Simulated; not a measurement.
# RbNa: a trial structure relaxed

Where does RbNa go from the start given, CuAu (L1_0) type (P4/mmm, No. 123)?

Method: DFT PBE, scalar-relativistic, plane waves, PAW.

### Step 1. Starting point

It takes space group P4/mmm (No. 123, tetragonal). The conventional cell has a = 3.667 Å, b = 3.667 Å, c = 4.806 Å, α = 90.00°, β = 90.00°, γ = 90.00°. Rb (site symmetry 4/mmm) is surrounded by 8 Na at 3.54 Å and 4 Rb at 3.67 Å. Na (site symmetry 4/mmm) is surrounded by 8 Rb at 3.54 Å and 4 Na at 3.67 Å.

Coordinates:

```xyz
2
Lattice="3.6671 0.0000 0.0000 0.0000 3.6671 0.0000 0.0000 0.0000 4.8065" Properties=species:S:1:pos:R:3 pbc="T T T"
Rb    1.8335    1.8335    2.4032
Na    0.0000    0.0000    0.0000
```

### Step 2. Quick check of gap, pressure and forces

input.yaml reads:

```yaml
crystal:
  lattice:
    - [3.6670671769, 0.0, 0.0]
    - [0.0, 3.6670671769, 0.0]
    - [0.0, 0.0, 4.8064773354]
  atoms:
    - { symbol: Rb, position: [0.5, 0.5, 0.5] }
    - { symbol: Na, position: [0.0, 0.0, 0.0] }
basis:
  ecutwfc: 420
kpoints:
  mp_grid: { grid: [6, 6, 4] }
hamiltonian:
  xc: pbe
scf:
  occupations: { method: gaussian, width: 0.1 }
  lower_state_search: "off"
output:
  forces: true
  stress: true
  eigenvalues: true
```

Launch:

```
> dft run input.yaml --threads 1 --pin off --max-ram 2560MiB --backend cpu --events-out ev --progress --plain --runs-dir out
```

The log of the run, shortened:

```text
[...]
SCF converged after 6 iterations
Free energy (F): -4752.740273 eV
[...]
E sigma→0 (E₀):  -4752.736457 eV
Entropy (-TS):   -0.007632 eV (-3.816 meV/atom)
Fermi energy:    5.828268 eV
[...]
--- Forces (eV/Å), atoms counted from 1 ---
  atom   1  Rb    -0.00000000     0.00000000     0.00000000
  atom   2  Na    -0.00000000     0.00000000     0.00000000
[...]
--- Stress (GPa, compression-positive) ---
        8.094415       0.000000       0.000000
        0.000000       8.094415       0.000000
        0.000000       0.000000       7.961802
  P = ⅓ Tr σ = 8.0502 GPa (80.502 kbar)
--- Band table (eV; the first three rows and the last of 30) ---
  k-point 0: bands = ["-47.0992", "-22.8879", "-19.0666", "-19.0095", "-19.0095", "-6.9924", "-6.6650", "-6.6650", "2.4441", "6.8217", "8.0421", "9.5247", "12.3301"]
[...]
```

It took 0.83 s on 1 thread of Intel Xeon 6975P-C (Granite Rapids), shared host; peak memory 0.34 GiB.

Read-out: pressure 8.1 GPa, largest force 0.00 eV/Å, gap on this mesh none (metal). With stress or forces this large, a rough relaxation on a coarse mesh goes ahead of the careful one.

### Step 3. Rough relaxation on the coarse mesh

Edit input.yaml of step 2 so:

```diff
@@ -21 +21,6 @@
   eigenvalues: true
+relax:
+  adjacent_minimum: "off"
+  f_tol: 0.04
+  max_steps: 70
+  cell: { stress_tol: 0.4 }
```

Launch:

```
> dft run input.yaml --threads 1 --pin off --max-ram 2560MiB --backend cpu --events-out ev --progress --plain --runs-dir out
```

The log of the run:

```text
Warning: RAYON_NUM_THREADS=1 ignored (pool sized by the plan → 1); use --threads N
Engine: dft, x86_64-unknown-linux-gnu
Pseudopotentials: kind: paw
Pseudopotential: Rb, paw, valence charge 9, recommended cutoff 420 eV (normal), Rb.paw
Pseudopotential: Na, paw, valence charge 9, recommended cutoff 420 eV (normal), Na.paw
Functional definition: PBE
  parameter kappa = 0.804
  parameter beta = 0.06672455060314922
  exchange = pbe_x(kappa = kappa, mu = beta*pi^2/3)
  correlation = pbe_c(beta = beta)
Crystal: 2 atoms, lattice volume = 64.635 Å³
Basis set: ecut = 420 eV, 1241 PW (Γ), exchange–correlation on 50×50×72 points (8 copies of the dense FFT grid, shifted against one another)
Bands: 13, of which v1, the nominal top of the filled ones, is band 9 counted from 1 (8 counted from 0)
Symmetry: 16 space group operations
Space group: P4/mmm (ITA 123), of the structure as read, at distance tolerance 4.0e-5 Å
k-points: 30 of 144
Non-local potential: Rb, projectors of the file, l = 0: 3, l = 1: 2, l = 2: 2
Non-local potential: Na, projectors of the file, l = 0: 3, l = 1: 2, l = 2: 1
PAW form: soft (Blöchl's): semilocal exchange-correlation on the pseudo side does not see the compensation charge
PAW one-centre angular grid: Rb, 110 points (default); XC on 64 Gauss nodes
PAW one-centre angular grid: Na, 110 points (default); XC on 64 Gauss nodes
Initial density: superposition of atomic densities (neutral atoms: chi_scale 0, normalization atom), corrected by the library's trained network
Initial wavefunctions: pseudopotential atomic-orbital guess
Functional: x = pbe(κ = 0.804, μ = 0.2195149727645171), c = pbe(β = 0.06672455060314922)
SCF iter   1: F=—  HF=-4752.740754 eV  |F-HF|=—  |Δ(HF+E_count)|=         —  Δρ=1.81e-3  dr2=5.07e-3  ethr=1.77e-3  ⟨swp⟩=6.0  Hψ=2475  notcnv=0
preconditioner: auto → none  [insulator: Δε(μ)=0.100 eV  Ē_g=3.798 eV  σ=0.100 eV  W_gap=0.52  n_scr=14 (ndim 8)  ℏωp=6.5 eV  f_vac=0.000  D(μ)=1.43/eV (n_scr^D=6)  ε∞_Penn≈4.0]
SCF iter   2: F=—  HF=-4752.740147 eV  |F-HF|=—  |Δ(HF+E_count)|=   6.08e-4  Δρ=9.55e-4  dr2=7.81e-4  ethr=2.82e-5  ⟨swp⟩=2.2  Hψ=751  notcnv=0
SCF iter   3: F=—  HF=-4752.740257 eV  |F-HF|=—  |Δ(HF+E_count)|=   1.10e-4  Δρ=2.70e-4  dr2=7.03e-5  ethr=4.34e-6  ⟨swp⟩=2.1  Hψ=594  notcnv=0
SCF iter   4: F=—  HF=-4752.740273 eV  |F-HF|=—  |Δ(HF+E_count)|=   1.62e-5  Δρ=3.45e-5  dr2=7.51e-7  ethr=3.90e-7  ⟨swp⟩=2.3  Hψ=483  notcnv=0
iter 5 did not close the SCF: its close was put off for the readings that it lacked (scf_convergence_deferred on its scf_iter line)
SCF iter   5: F=-4752.740273 eV  HF=-4752.740273 eV  |F-HF|=3.36e-8  |Δ(HF+E_count)|=   4.82e-7  Δρ=1.24e-5  dr2=5.50e-8  ethr=4.17e-9  ⟨swp⟩=2.7  Hψ=650  notcnv=0
SCF iter   6: F=-4752.740273 eV  HF=-4752.740273 eV  |F-HF|=4.27e-11  |Δ(HF+E_count)|=   4.91e-8  Δρ=1.70e-6  dr2=1.75e-9  ethr=3.06e-10  ⟨swp⟩=3.9  Hψ=2066  notcnv=0
SCF 1 converged in 6 iterations: F = -4752.740273 eV  dr2 = 1.75e-9
relax step   1: F+E_penalty+E_count = -4752.74027334 eV  Δ(F+E_penalty+E_count) = +0.000e0 eV  max|allowed force component| = 4.506e-29 eV/Å  Δτ_max = 0.0000 Å  P = +8.050 GPa  Ω = 64.635 Å³  (6 SCF iters, dr2 threshold 1.00e-7 eV, accepted)
Crystal: 2 atoms, lattice volume = 74.342 Å³
Basis set: ecut = 420 eV, 1465 PW (Γ), exchange–correlation on 50×50×72 points (8 copies of the dense FFT grid, shifted against one another)
Initial density: handed on by an earlier stage of this run
Initial wavefunctions: those handed on with the density
iter 1 solved again at ethr=3.23e-5 eV; its pass at ethr=3.10e-3 eV (dr2=5.82e-3 eV) is discarded
SCF iter   1: F=—  HF=-4753.134069 eV  |F-HF|=—  |Δ(HF+E_count)|=         —  Δρ=2.07e-3  dr2=6.20e-3  ethr=3.23e-5  ⟨swp⟩=1.4  Hψ=2909  notcnv=0
preconditioner: auto → Kerker (q_TF=auto, 2.154 Å⁻¹)  [metal: Δε(μ)=0.103 eV  Ē_g=3.606 eV  σ=0.100 eV  W_gap=0.47  n_scr=14 (ndim 8)  ℏωp=6.1 eV  f_vac=0.000  D(μ)=1.52/eV (n_scr^D=6)]
SCF iter   2: F=—  HF=-4753.132733 eV  |F-HF|=—  |Δ(HF+E_count)|=   1.34e-3  Δρ=1.28e-3  dr2=2.76e-3  ethr=3.23e-5  ⟨swp⟩=1.0  Hψ=397  notcnv=0
SCF iter   3: F=—  HF=-4753.131928 eV  |F-HF|=—  |Δ(HF+E_count)|=   8.05e-4  Δρ=4.32e-4  dr2=2.22e-4  ethr=1.53e-5  ⟨swp⟩=2.0  Hψ=492  notcnv=0
SCF iter   4: F=—  HF=-4753.131918 eV  |F-HF|=—  |Δ(HF+E_count)|=   9.55e-6  Δρ=1.92e-4  dr2=3.61e-5  ethr=1.23e-6  ⟨swp⟩=2.1  Hψ=555  notcnv=0
SCF iter   5: F=—  HF=-4753.132017 eV  |F-HF|=—  |Δ(HF+E_count)|=   9.88e-5  Δρ=5.34e-5  dr2=4.17e-6  ethr=2.01e-7  ⟨swp⟩=2.1  Hψ=612  notcnv=0
SCF iter   6: F=—  HF=-4753.132017 eV  |F-HF|=—  |Δ(HF+E_count)|=   1.44e-7  Δρ=1.73e-5  dr2=4.08e-7  ethr=2.31e-8  ⟨swp⟩=2.0  Hψ=433  notcnv=0
SCF iter   7: F=-4753.132017 eV  HF=-4753.132017 eV  |F-HF|=4.19e-9  |Δ(HF+E_count)|=   3.76e-8  Δρ=3.69e-6  dr2=2.15e-8  ethr=1.11e-9  ⟨swp⟩=5.2  Hψ=1796  notcnv=0
SCF 2 converged in 7 iterations: F = -4753.132017 eV  dr2 = 2.15e-8
relax step   2: F+E_penalty+E_count = -4753.13201697 eV  Δ(F+E_penalty+E_count) = -3.917e-1 eV  max|allowed force component| = 4.782e-30 eV/Å  Δτ_max = 0.0000 Å  P = +5.114 GPa  Ω = 74.342 Å³  energy of the carried Pulay correction = -1.321e-4 eV  (7 SCF iters, dr2 threshold 2.00e-7 eV, accepted)
Crystal: 2 atoms, lattice volume = 84.209 Å³
Basis set: ecut = 420 eV, 1617 PW (Γ), exchange–correlation on 50×50×72 points (8 copies of the dense FFT grid, shifted against one another)
iter 1 solved again at ethr=3.23e-5 eV; its pass at ethr=3.10e-3 eV (dr2=5.81e-3 eV) is discarded
SCF iter   1: F=—  HF=-4753.385376 eV  |F-HF|=—  |Δ(HF+E_count)|=         —  Δρ=1.52e-3  dr2=5.89e-3  ethr=3.23e-5  ⟨swp⟩=2.1  Hψ=2979  notcnv=0
preconditioner: auto → Kerker (q_TF=auto, 2.110 Å⁻¹)  [metal: Δε(μ)=0.044 eV  Ē_g=3.483 eV  σ=0.100 eV  W_gap=0.24  n_scr=14 (ndim 8)  ℏωp=5.7 eV  f_vac=0.000  D(μ)=1.46/eV (n_scr^D=6)]
SCF iter   2: F=—  HF=-4753.384474 eV  |F-HF|=—  |Δ(HF+E_count)|=   9.02e-4  Δρ=9.91e-4  dr2=3.02e-3  ethr=3.23e-5  ⟨swp⟩=1.0  Hψ=390  notcnv=0
SCF iter   3: F=—  HF=-4753.383653 eV  |F-HF|=—  |Δ(HF+E_count)|=   8.21e-4  Δρ=4.58e-4  dr2=3.20e-4  ethr=1.68e-5  ⟨swp⟩=2.2  Hψ=475  notcnv=0
SCF iter   4: F=—  HF=-4753.383549 eV  |F-HF|=—  |Δ(HF+E_count)|=   1.04e-4  Δρ=1.73e-4  dr2=5.02e-5  ethr=1.78e-6  ⟨swp⟩=2.0  Hψ=614  notcnv=0
SCF iter   5: F=—  HF=-4753.383665 eV  |F-HF|=—  |Δ(HF+E_count)|=   1.16e-4  Δρ=6.70e-5  dr2=8.40e-6  ethr=2.79e-7  ⟨swp⟩=2.9  Hψ=610  notcnv=0
SCF iter   6: F=—  HF=-4753.383663 eV  |F-HF|=—  |Δ(HF+E_count)|=   1.57e-6  Δρ=2.74e-5  dr2=8.71e-7  ethr=4.67e-8  ⟨swp⟩=2.0  Hψ=591  notcnv=0
SCF iter   7: F=-4753.383663 eV  HF=-4753.383663 eV  |F-HF|=1.84e-8  |Δ(HF+E_count)|=   2.51e-7  Δρ=7.42e-6  dr2=5.43e-8  ethr=1.11e-9  ⟨swp⟩=7.0  Hψ=2098  notcnv=0
SCF 3 converged in 7 iterations: F = -4753.383663 eV  dr2 = 5.43e-8
relax step   3: F+E_penalty+E_count = -4753.38366276 eV  Δ(F+E_penalty+E_count) = -2.516e-1 eV  max|allowed force component| = 1.287e-29 eV/Å  Δτ_max = 0.0000 Å  P = +3.074 GPa  Ω = 84.209 Å³  energy of the carried Pulay correction = -2.487e-4 eV  (7 SCF iters, dr2 threshold 2.00e-7 eV, accepted)
[... from here on, the SCF cycles and remarks between the steps are left out ...]
relax step   4: F+E_penalty+E_count = -4753.53392587 eV  Δ(F+E_penalty+E_count) = -1.503e-1 eV  max|allowed force component| = 3.047e-29 eV/Å  Δτ_max = 0.0000 Å  P = +1.547 GPa  Ω = 94.496 Å³  energy of the carried Pulay correction = -3.551e-4 eV  (7 SCF iters, dr2 threshold 2.00e-7 eV, accepted)
relax step   5: F+E_penalty+E_count = -4753.59660395 eV  Δ(F+E_penalty+E_count) = -6.268e-2 eV  max|allowed force component| = 5.599e-30 eV/Å  Δτ_max = 0.0000 Å  P = +0.274 GPa  Ω = 105.024 Å³  energy of the carried Pulay correction = -4.509e-4 eV  (6 SCF iters, dr2 threshold 2.00e-7 eV, accepted)
relax step   6: F+E_penalty+E_count = -4753.63886804 eV  Δ(F+E_penalty+E_count) = -4.226e-2 eV  max|allowed force component| = 2.063e-29 eV/Å  Δτ_max = 0.0000 Å  P = +0.906 GPa  Ω = 105.024 Å³  stress off target by 1.10e0 GPa  SCF on the basis re-selected at this cell (its energy is not comparable with the rows above)  (8 SCF iters)
relax step   7: F+E_penalty+E_count = -4753.67914900 eV  Δ(F+E_penalty+E_count) = -4.028e-2 eV  max|allowed force component| = 2.963e-29 eV/Å  Δτ_max = 0.0000 Å  P = +0.392 GPa  Ω = 113.884 Å³  energy of the carried Pulay correction = -8.528e-5 eV  (6 SCF iters, dr2 threshold 2.00e-7 eV, accepted)
relax step   8: F+E_penalty+E_count = -4753.69863547 eV  Δ(F+E_penalty+E_count) = -1.949e-2 eV  max|allowed force component| = 0.000e0 eV/Å  Δτ_max = 0.0000 Å  P = +0.060 GPa  Ω = 121.416 Å³  energy of the carried Pulay correction = -1.644e-4 eV  (6 SCF iters, dr2 threshold 2.00e-7 eV, accepted)
relax step   9: F+E_penalty+E_count = -4753.70169614 eV  Δ(F+E_penalty+E_count) = -3.061e-3 eV  max|allowed force component| = 1.233e-32 eV/Å  Δτ_max = 0.0000 Å  P = -0.056 GPa  Ω = 124.369 Å³  energy of the carried Pulay correction = -1.932e-4 eV  (6 SCF iters, accepted)
relax step  10: F+E_penalty+E_count = -4753.70239236 eV  Δ(F+E_penalty+E_count) = -6.962e-4 eV  max|allowed force component| = 1.578e-30 eV/Å  Δτ_max = 0.0000 Å  P = -0.066 GPa  Ω = 124.541 Å³  energy of the carried Pulay correction = -1.948e-4 eV  (5 SCF iters, accepted)
relax step  11: F+E_penalty+E_count = -4753.70308042 eV  Δ(F+E_penalty+E_count) = -6.881e-4 eV  max|allowed force component| = 0.000e0 eV/Å  Δτ_max = 0.0000 Å  P = -0.040 GPa  Ω = 123.629 Å³  energy of the carried Pulay correction = -1.859e-4 eV  (5 SCF iters, accepted)
Basis set: ecut = 420 eV, 2405 PW (Γ), exchange–correlation on 72×72×72 points (8 copies of the dense FFT grid, shifted against one another)
iter 1 solved again at ethr=3.66e-7 eV; its pass at ethr=3.10e-3 eV (dr2=6.59e-5 eV) is discarded
SCF iter   1: F=—  HF=-4753.700757 eV  |F-HF|=—  |Δ(HF+E_count)|=         —  Δρ=3.47e-4  dr2=1.28e-5  ethr=3.66e-7  ⟨swp⟩=3.1  Hψ=3594  notcnv=0
SCF iter   2: F=—  HF=-4753.703887 eV  |F-HF|=—  |Δ(HF+E_count)|=   3.13e-3  Δρ=1.70e-4  dr2=1.35e-6  ethr=7.11e-8  ⟨swp⟩=2.0  Hψ=659  notcnv=0
SCF iter   3: F=—  HF=-4753.704594 eV  |F-HF|=—  |Δ(HF+E_count)|=   7.07e-4  Δρ=5.78e-5  dr2=5.43e-7  ethr=7.49e-9  ⟨swp⟩=2.0  Hψ=657  notcnv=0
SCF iter   4: F=—  HF=-4753.704673 eV  |F-HF|=—  |Δ(HF+E_count)|=   7.81e-5  Δρ=1.32e-5  dr2=1.11e-7  ethr=3.02e-9  ⟨swp⟩=2.0  Hψ=596  notcnv=0
SCF iter   5: F=—  HF=-4753.704676 eV  |F-HF|=—  |Δ(HF+E_count)|=   3.66e-6  Δρ=2.15e-6  dr2=1.64e-8  ethr=6.19e-10  ⟨swp⟩=2.2  Hψ=574  notcnv=0
SCF iter   6: F=—  HF=-4753.704676 eV  |F-HF|=—  |Δ(HF+E_count)|=   4.42e-8  Δρ=8.76e-7  dr2=4.34e-9  ethr=9.14e-11  ⟨swp⟩=1.1  Hψ=393  notcnv=0
SCF iter   7: F=-4753.704676 eV  HF=-4753.704676 eV  |F-HF|=1.82e-12  |Δ(HF+E_count)|=  7.09e-11  Δρ=8.15e-8  dr2=1.58e-11  ethr=7.11e-12  ⟨swp⟩=5.0  Hψ=1248  notcnv=0
the search or the solves at the SCF's close seem to have found levels that the self-consistency loop had missed (the run counts 1). By its estimate they hold under 1e-12 electrons; where the run keeps them, the occupations were computed again with them
SCF 12 converged in 7 iterations: F = -4753.704676 eV  dr2 = 1.58e-11
relax step  12: F+E_penalty+E_count = -4753.70467627 eV  Δ(F+E_penalty+E_count) = -1.596e-3 eV  max|allowed force component| = 1.479e-31 eV/Å  Δτ_max = 0.0000 Å  P = -0.008 GPa  Ω = 123.629 Å³  stress off target by 3.33e-2 GPa  SCF on the basis re-selected at this cell (its energy is not comparable with the rows above)  (7 SCF iters)
basis re-selected at this cell: Δ(F+E_penalty+E_count) = -1.596e-3 eV, ΔP = +0.032 GPa vs the last step (what re-selecting the basis moved, of the pressure what is left beyond the Pulay correction that the steps carried, after the strain that the cell walked since its last selection, with what the two solves' SCF thresholds leave and, on support functions, any second-order correction that the steps lacked; it is no measure of the basis error at this ecutwfc). The dense FFT grid was sized anew with the basis: this SCF ran on 36×36×36 points, the steps before it on 30×30×40, so part of this shift can come from that change (see relax.cell in the input reference). This SCF's stress stands 3.33e-2 GPa from its target on what of the cell is left free (relax.cell.stress_tol is 4.00e-1 GPa) and its largest allowed force component is 1.48e-31 eV/Å (relax.f_tol is 4.00e-2 eV/Å): within both
SCF converged after 7 iterations
Free energy (F): -4753.704676 eV
Harris-Foulkes:  -4753.704676 eV  (|F-HF|=1.82e-12)
Internal energy: -4753.697038 eV  (E = F + TS)
E sigma→0 (E₀):  -4753.700857 eV
Entropy (-TS):   -0.007638 eV (-3.819 meV/atom)
Fermi energy:    1.897525 eV
--- Per-component energies (eV) ---
  E_band       = -358.122087
  E_kinetic    = 311.212385
  E_local      = -2208.761852  (includes V_loc(G=0)·N_el)
  E_nonlocal   = 288.508325
  E_hartree    = 756.201255
  E_xc         = -167.642402
  E_vxc        = -184.482896  (∫ρ·V_xc dr)
  E_paw        = -2881.206551  (= ΣΔE_a)
  E_vpaw       = -77.000442  (= ΣTr[D̂ρ^β])
  E_aug_tail   = -0.000031  (compensation charges beyond the density's cutoff)
  E_ewald      = -852.008168
  E_smearing   = -0.007638  (= −TS)
  E_closure    = -0.000000  (closes the sum)
  Σ components = -4753.704676   (vs F -4753.704676, Δ=0.00e0)
--- Forces (eV/Å), atoms counted from 1 ---
  atom   1  Rb     0.00000000     0.00000000     0.00000000
  atom   2  Na    -0.00000000    -0.00000000     0.00000000
  max |Σ_I F_I| component: 2.96e-31 eV/Å
--- Stress (GPa, compression-positive) ---
        0.005330       0.000000       0.000000
        0.000000       0.005330       0.000000
        0.000000       0.000000      -0.033272
  P = ⅓ Tr σ = -0.0075 GPa (-0.075 kbar)
--- Band table (eV; the first three rows and the last of 30) ---
  k-point 0: bands = ["-51.3266", "-26.6803", "-23.2512", "-23.2455", "-23.2455", "-10.7529", "-10.7475", "-10.7475", "-0.4744", "3.8850", "4.1756", "5.1447", "6.0374"]
  k-point 1: bands = ["-51.3266", "-26.6800", "-23.2513", "-23.2454", "-23.2454", "-10.7719", "-10.7461", "-10.7461", "-0.0758", "2.6504", "4.4232", "5.6969", "5.6969"]
  k-point 2: bands = ["-51.3266", "-26.6796", "-23.2515", "-23.2454", "-23.2454", "-10.7908", "-10.7446", "-10.7446", "0.9711", "1.1096", "4.8037", "5.4556", "5.4556"]
  k-point 29: bands = ["-51.3266", "-26.6751", "-23.2513", "-23.2462", "-23.2462", "-10.8112", "-10.8112", "-10.7714", "2.9418", "3.0190", "3.0190", "3.8969", "4.7969"]
--- Relaxed structure (10 steps of the walk, 10 accepted, 2 SCFs on fresh bases) ---
  F+E_penalty+E_count = -4753.70467627 eV   max|allowed force component| = 1.479e-31 eV/Å   (the final SCF, on the basis selected at the relaxed cell)
  cell:  # Å, volume = 123.6285 Å³
    - [4.854192792691457, 5.631461503711113e-33, 0.0]
    - [-4.2235961277833346e-33, 4.854192792691457, 0.0]
    - [0.0, 0.0, 5.2466801144536985]
  atoms:
    - { symbol: Rb, position: [0.49999999999999994, 0.49999999999999994, 0.49999999999999994] }
    - { symbol: Na, position: [5.895635683063757e-35, 1.6412382936758607e-36, 0.0] }
```

Wall time 13 s (1 thread of Intel Xeon 6975P-C (Granite Rapids), shared host); peak memory 0.41 GiB.

Step by step:

| step | E - E(step 1) (eV/cell) | largest force component (eV/Å) | pressure (GPa) | volume (Å³) |
| --- | --- | --- | --- | --- |
| 1 | 0.0000 | 0.0000 | 8.05 | 64.63 |
| 2 | -0.3917 | 0.0000 | 5.11 | 74.34 |
| 3 | -0.6434 | 0.0000 | 3.07 | 84.21 |
| 4 | -0.7937 | 0.0000 | 1.55 | 94.50 |
| 5 | -0.8563 | 0.0000 | 0.27 | 105.02 |
| 6 | -0.8986 | 0.0000 | 0.91 | 105.02 |
| 7 | -0.9389 | 0.0000 | 0.39 | 113.88 |
| 8 | -0.9584 | 0.0000 | 0.06 | 121.42 |
| 9 | -0.9614 | 0.0000 | -0.06 | 124.37 |
| 10 | -0.9621 | 0.0000 | -0.07 | 124.54 |
| 11 | -0.9628 | 0.0000 | -0.04 | 123.63 |
| 12 | -0.9644 | 0.0000 | -0.01 | 123.63 |

Step 1 is the start. Steps 6, 12 each repeat the geometry before them on a plane-wave basis chosen anew, so the energy can jump there without any move.

|  | before | after | change |
| --- | --- | --- | --- |
| a (Å) | 3.667 | 4.854 | +32.4 % |
| b (Å) | 3.667 | 4.854 | +32.4 % |
| c (Å) | 4.806 | 5.247 | +9.2 % |
| volume (Å³/atom) | 32.32 | 61.81 | +91.3 % |
| shortest distance (Å) | 3.535 | 4.320 | +22.2 % |
| space group (0.01 Å) | P4/mmm | P4/mmm | same |

The run keeps the 16 symmetry operations of the start, so it could not have lowered the symmetry.

(Part 1 of 3 ends here.)
